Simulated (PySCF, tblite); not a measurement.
# C8H11P: changes of charge, electronic excitations, part 3 of 3

tblite 0.8.0 and PySCF 2.14.0. Atoms count from 0. Earlier steps stand in the parts before.

### 20 Single point (C8H11P+ (doublet), C[P+](C)c1ccccc1): wB97X-D3(BJ)/aug-pcseg-1

Geometry: PBE0-D3(BJ)/def2-SVP.

What the job is given:

```
{"job": {"kind": "sp", "xc": "wB97X", "basis": "aug-pcseg-1", "d3": "d3bj", "grid": 2, "scf": {"damp": 0.5}}, "charge": 1, "multiplicity": 2}
C     -1.971434    -1.789369     0.941494
P     -1.193036    -0.199220     1.278646
C     -2.347657     1.171211     1.084348
C      0.338930     0.038316     0.444614
C      1.138583    -1.077128     0.107467
C      2.363754    -0.880963    -0.510350
C      2.813642     0.415749    -0.779537
C      2.035953     1.524719    -0.430869
C      0.808613     1.346227     0.188124
H     -2.887818    -1.866887     1.544309
H     -1.299460    -2.612269     1.222425
H     -2.225163    -1.867758    -0.128772
H     -1.904106     2.104025     1.459193
H     -3.251625     0.955168     1.672016
H     -2.617539     1.289624     0.021683
H      0.801233    -2.094057     0.318196
H      2.977301    -1.741724    -0.783304
H      3.783019     0.563817    -1.260929
H      2.394284     2.534036    -0.642537
H      0.213723     2.220319     0.460466
```

Standard output:

```text
damping 0.50 in the first 6 cycles
final grid: 160688 points
cycle   1  E = -652.6161564843  dE =  2.078e+00  |g| = 2.544e-01  |ddm| = 1.410e+01
cycle   2  E = -652.6588249345  dE = -4.267e-02  |g| = 1.153e-01  |ddm| = 1.853e+00
cycle   3  E = -652.6680060673  dE = -9.181e-03  |g| = 6.611e-02  |ddm| = 1.007e+00
cycle   4  E = -652.6713203897  dE = -3.314e-03  |g| = 4.061e-02  |ddm| = 5.874e-01
cycle   5  E = -652.6726962839  dE = -1.376e-03  |g| = 2.574e-02  |ddm| = 3.574e-01
cycle   6  E = -652.6737028517  dE = -1.007e-03  |g| = 9.000e-03  |ddm| = 4.398e-01
cycle   7  E = -652.6739065428  dE = -2.037e-04  |g| = 4.754e-03  |ddm| = 1.406e-01
cycle   8  E = -652.6740045102  dE = -9.797e-05  |g| = 1.785e-03  |ddm| = 1.076e-01
cycle   9  E = -652.6740212840  dE = -1.677e-05  |g| = 1.004e-03  |ddm| = 3.240e-02
cycle  10  E = -652.6740237352  dE = -2.451e-06  |g| = 4.924e-04  |ddm| = 1.005e-02
cycle  11  E = -652.6740247542  dE = -1.019e-06  |g| = 3.069e-04  |ddm| = 6.247e-03
cycle  12  E = -652.6740250547  dE = -3.005e-07  |g| = 1.573e-04  |ddm| = 3.323e-03
cycle  13  E = -652.6740252045  dE = -1.499e-07  |g| = 1.083e-04  |ddm| = 2.373e-03
cycle  14  E = -652.6740252713  dE = -6.682e-08  |g| = 5.308e-05  |ddm| = 1.943e-03
cycle  15  E = -652.6740252918  dE = -2.041e-08  |g| = 2.439e-05  |ddm| = 1.190e-03
cycle  16  E = -652.6740252949  dE = -3.170e-09  |g| = 1.146e-05  |ddm| = 5.232e-04
converged SCF energy = -652.6740252949
```

It took 2.2 min on 1 thread of Arm Neoverse V1, shared host; peak memory 1.7 GiB.

### 21 Single point (C8H11P): wB97X-D3(BJ)/aug-pcseg-1 in dichloromethane

Geometry: PBE0-D3(BJ)/def2-SVP.

What the job is given:

```
{"job": {"kind": "sp", "xc": "wB97X", "basis": "aug-pcseg-1", "d3": "d3bj", "grid": 2, "solvent": "dichloromethane", "scf": {"damp": 0.5}}, "charge": 0, "multiplicity": 1}
C     -1.889948    -1.718868     0.852453
P     -1.154355    -0.237083     1.680899
C     -2.286152     1.065683     1.014913
C      0.338809     0.031989     0.641777
C      1.136303    -1.050552     0.240502
C      2.314054    -0.847338    -0.475188
C      2.726376     0.443974    -0.799973
C      1.949710     1.529634    -0.399198
C      0.771126     1.326016     0.315669
H     -2.910206    -1.856913     1.241405
H     -1.320380    -2.622461     1.112799
H     -1.929121    -1.619648    -0.243602
H     -1.986214     2.057254     1.382967
H     -3.297162     0.869306     1.402917
H     -2.316962     1.082076    -0.085865
H      0.837232    -2.072489     0.485759
H      2.914153    -1.707541    -0.782290
H      3.649778     0.603425    -1.361407
H      2.262079     2.547488    -0.645715
H      0.182046     2.194332     0.619874
```

Standard output:

```text
damping 0.50 in the first 6 cycles
final grid: 160688 points
cycle   1  E = -652.9284765957  dE =  1.620e+00  |g| = 2.555e-01  |ddm| = 2.012e+01
cycle   2  E = -652.9472883985  dE = -1.881e-02  |g| = 1.372e-01  |ddm| = 2.447e+00
cycle   3  E = -652.9531889421  dE = -5.901e-03  |g| = 8.108e-02  |ddm| = 1.210e+00
cycle   4  E = -652.9553399406  dE = -2.151e-03  |g| = 4.872e-02  |ddm| = 6.787e-01
cycle   5  E = -652.9561526861  dE = -8.127e-04  |g| = 2.961e-02  |ddm| = 3.985e-01
cycle   6  E = -652.9566387098  dE = -4.860e-04  |g| = 7.167e-03  |ddm| = 4.741e-01
cycle   7  E = -652.9566771823  dE = -3.847e-05  |g| = 2.168e-03  |ddm| = 1.099e-01
cycle   8  E = -652.9566823400  dE = -5.158e-06  |g| = 3.481e-04  |ddm| = 4.425e-02
cycle   9  E = -652.9566825337  dE = -1.936e-07  |g| = 1.071e-04  |ddm| = 8.130e-03
cycle  10  E = -652.9566825422  dE = -8.518e-09  |g| = 3.889e-05  |ddm| = 1.782e-03
converged SCF energy = -652.9566825422
```

Wall time 47 s (1 thread of Arm Neoverse V1, shared host); peak memory 1.8 GiB.

### 22 Single point (C8H11P+ (doublet), C[P+](C)c1ccccc1): wB97X-D3(BJ)/aug-pcseg-1 in dichloromethane

Geometry: PBE0-D3(BJ)/def2-SVP.

What the job is given:

```
{"job": {"kind": "sp", "xc": "wB97X", "basis": "aug-pcseg-1", "d3": "d3bj", "grid": 2, "solvent": "dichloromethane", "scf": {"damp": 0.5}}, "charge": 1, "multiplicity": 2}
C     -1.971434    -1.789369     0.941494
P     -1.193036    -0.199220     1.278646
C     -2.347657     1.171211     1.084348
C      0.338930     0.038316     0.444614
C      1.138583    -1.077128     0.107467
C      2.363754    -0.880963    -0.510350
C      2.813642     0.415749    -0.779537
C      2.035953     1.524719    -0.430869
C      0.808613     1.346227     0.188124
H     -2.887818    -1.866887     1.544309
H     -1.299460    -2.612269     1.222425
H     -2.225163    -1.867758    -0.128772
H     -1.904106     2.104025     1.459193
H     -3.251625     0.955168     1.672016
H     -2.617539     1.289624     0.021683
H      0.801233    -2.094057     0.318196
H      2.977301    -1.741724    -0.783304
H      3.783019     0.563817    -1.260929
H      2.394284     2.534036    -0.642537
H      0.213723     2.220319     0.460466
```

Standard output:

```text
damping 0.50 in the first 6 cycles
final grid: 160688 points
cycle   1  E = -652.6946169653  dE =  2.000e+00  |g| = 2.400e-01  |ddm| = 1.414e+01
cycle   2  E = -652.7323316225  dE = -3.771e-02  |g| = 1.130e-01  |ddm| = 1.855e+00
cycle   3  E = -652.7412416063  dE = -8.910e-03  |g| = 6.624e-02  |ddm| = 1.020e+00
cycle   4  E = -652.7446051457  dE = -3.364e-03  |g| = 4.093e-02  |ddm| = 6.139e-01
cycle   5  E = -652.7460331568  dE = -1.428e-03  |g| = 2.612e-02  |ddm| = 3.770e-01
cycle   6  E = -652.7471082270  dE = -1.075e-03  |g| = 9.396e-03  |ddm| = 4.688e-01
cycle   7  E = -652.7473393923  dE = -2.312e-04  |g| = 5.011e-03  |ddm| = 1.476e-01
cycle   8  E = -652.7474519132  dE = -1.125e-04  |g| = 1.755e-03  |ddm| = 1.105e-01
cycle   9  E = -652.7474683478  dE = -1.643e-05  |g| = 8.436e-04  |ddm| = 3.047e-02
cycle  10  E = -652.7474705747  dE = -2.227e-06  |g| = 4.050e-04  |ddm| = 1.034e-02
cycle  11  E = -652.7474712715  dE = -6.968e-07  |g| = 2.104e-04  |ddm| = 5.895e-03
cycle  12  E = -652.7474714470  dE = -1.756e-07  |g| = 1.336e-04  |ddm| = 2.476e-03
cycle  13  E = -652.7474715495  dE = -1.025e-07  |g| = 8.571e-05  |ddm| = 2.069e-03
cycle  14  E = -652.7474715904  dE = -4.084e-08  |g| = 4.779e-05  |ddm| = 1.348e-03
cycle  15  E = -652.7474716069  dE = -1.653e-08  |g| = 2.136e-05  |ddm| = 1.095e-03
cycle  16  E = -652.7474716095  dE = -2.635e-09  |g| = 1.065e-05  |ddm| = 5.179e-04
converged SCF energy = -652.7474716095
```

It took 2.3 min on 1 thread of Arm Neoverse V1, shared host; peak memory 1.7 GiB.

### 23 Changes of charge: wB97X-D3(BJ)/aug-pcseg-1

This step combines the energies above: geometries from PBE0-D3(BJ)/def2-SVP, zero-point and thermal terms from GFN2-xTB.

What the job is given:

```
{"job": {"kind": "rx", "dirs": [1], "geom": {"xc": "PBE0", "basis": "def2-SVP", "d3": "d3bj", "grid": 1}, "level": {"xc": "wB97X", "basis": "aug-pcseg-1", "d3": "d3bj", "scf": {"damp": 0.5}, "solvents": ["dichloromethane"]}}, "charge": 0, "multiplicity": 1}
C     -1.889948    -1.718868     0.852453
P     -1.154355    -0.237083     1.680899
C     -2.286152     1.065683     1.014913
C      0.338809     0.031989     0.641777
C      1.136303    -1.050552     0.240502
C      2.314054    -0.847338    -0.475188
C      2.726376     0.443974    -0.799973
C      1.949710     1.529634    -0.399198
C      0.771126     1.326016     0.315669
H     -2.910206    -1.856913     1.241405
H     -1.320380    -2.622461     1.112799
H     -1.929121    -1.619648    -0.243602
H     -1.986214     2.057254     1.382967
H     -3.297162     0.869306     1.402917
H     -2.316962     1.082076    -0.085865
H      0.837232    -2.072489     0.485759
H      2.914153    -1.707541    -0.782290
H      3.649778     0.603425    -1.361407
H      2.262079     2.547488    -0.645715
H      0.182046     2.194332     0.619874
```

Output (the driver's rows laid out field by field):

```text
ionisation and electron attachment, wB97X-D3(BJ)/aug-pcseg-1 // PBE0-D3(BJ)/def2-SVP

row 1
  change                  oxidation
  charge                  1
  multiplicity            2
  vertical_ev             8.1066
  vertical_s2             0.772
  formula                 C8H11P
  smiles                  C[P+](C)c1ccccc1
  kept                    yes
  pieces                  1
  point_group             Cs
  adiabatic_electronic_ev 7.5072
  adiabatic_ev            7.4629
  free_energy_ev          7.4379
  s2                      0.771
  bonds_moved             1 3 1.839 1.76; 0 1 1.85 1.802; 1 2 1.85 1.802; 3 8 1.403 1.413
  spin_on                 1 P 0.718; 6 C 0.145; 4 C 0.112; 8 C 0.112
  charge_moved            1 P 0.467
  vertical_back_ev        6.7689
  relaxation_parent_ev    0.7383
  relaxation_ion_ev       0.5994
  reorganisation_ev       1.3377
  solution                solvent dichloromethane, absolute_potential_v 5.6236, solvation_parent_kj -17.78, solvation_ion_kj -192.83
```

Run time: 9.1 min. Hardware: 1 thread of Arm Neoverse V1, shared host; peak memory 1.7 GiB.

Energy taken up on oxidation, or given off on reduction (eV; adiabatic with zero-point energy):

| change | product | vertical | adiabatic | free energy | reorganisation | ⟨S²⟩ |
| --- | --- | --- | --- | --- | --- | --- |
| oxidation (multiplicity 2) | C[P+](C)c1ccccc1 | 8.11 | 7.46 | 7.44 | 1.34 | 0.77 |

On oxidation to multiplicity 2 charge changes most on P1 (+0.47 e); the spin sits on P1 (0.72), C6 (0.14), C4 (0.11); the bond P1–C3 goes from 1.839 to 1.760 Å; the absolute potential is 5.62 V in dichloromethane.

### 24 What came out

The summary covers parts 1 to 3.

| quantity | value |
| --- | --- |
| strongest single infrared mode (GFN2-xTB) | 3084 cm⁻¹, 89 km/mol |
| zero-point energy (GFN2-xTB) | 101.8 kcal/mol |
| rotational constants (main isotopes) | 2.85, 0.94, 0.75 GHz |
| ionisation energy (wB97X-D3(BJ)/ma-def2-SVP) | vertical 8.15 eV, adiabatic 7.48 eV |
| lowest singlet (B3LYP/def2-SVPD) | 4.67 eV (266 nm), f = 0.002 |
| brightest single state of those computed | state 2, 4.82 eV, f = 0.220 |
| ionisation energy (wB97X-D3(BJ)/aug-pcseg-1) | vertical 8.11 eV, adiabatic 7.46 eV |

In words: The lowest mode is slightly imaginary (15i cm⁻¹), a soft motion within the noise of the Hessian, so the minimum is not strictly shown. Unscaled tight-binding wavenumbers are off by several per cent, some by more. Its intensities can rank the bands wrongly. Over 4 steps the energy fell by 0.063 eV; of the close pairs, C4–H15 changed most, 1.080 to 1.093 Å (PBE0/def2-SVP). No frequency check was run at this level, so the end point may be a saddle. At wB97X-D3(BJ)/ma-def2-SVP, relaxation with the zero-point term after oxidation moves the energy taken up from 8.15 eV (vertical) to 7.48 eV (adiabatic, with zero-point energy). The lowest singlet, at 4.67 eV, is HOMO→LUMO+1 0.91, HOMO−1→LUMO 0.08 and is weak; of the 6 states computed, the strongest absorption comes from state 2 at 4.82 eV.
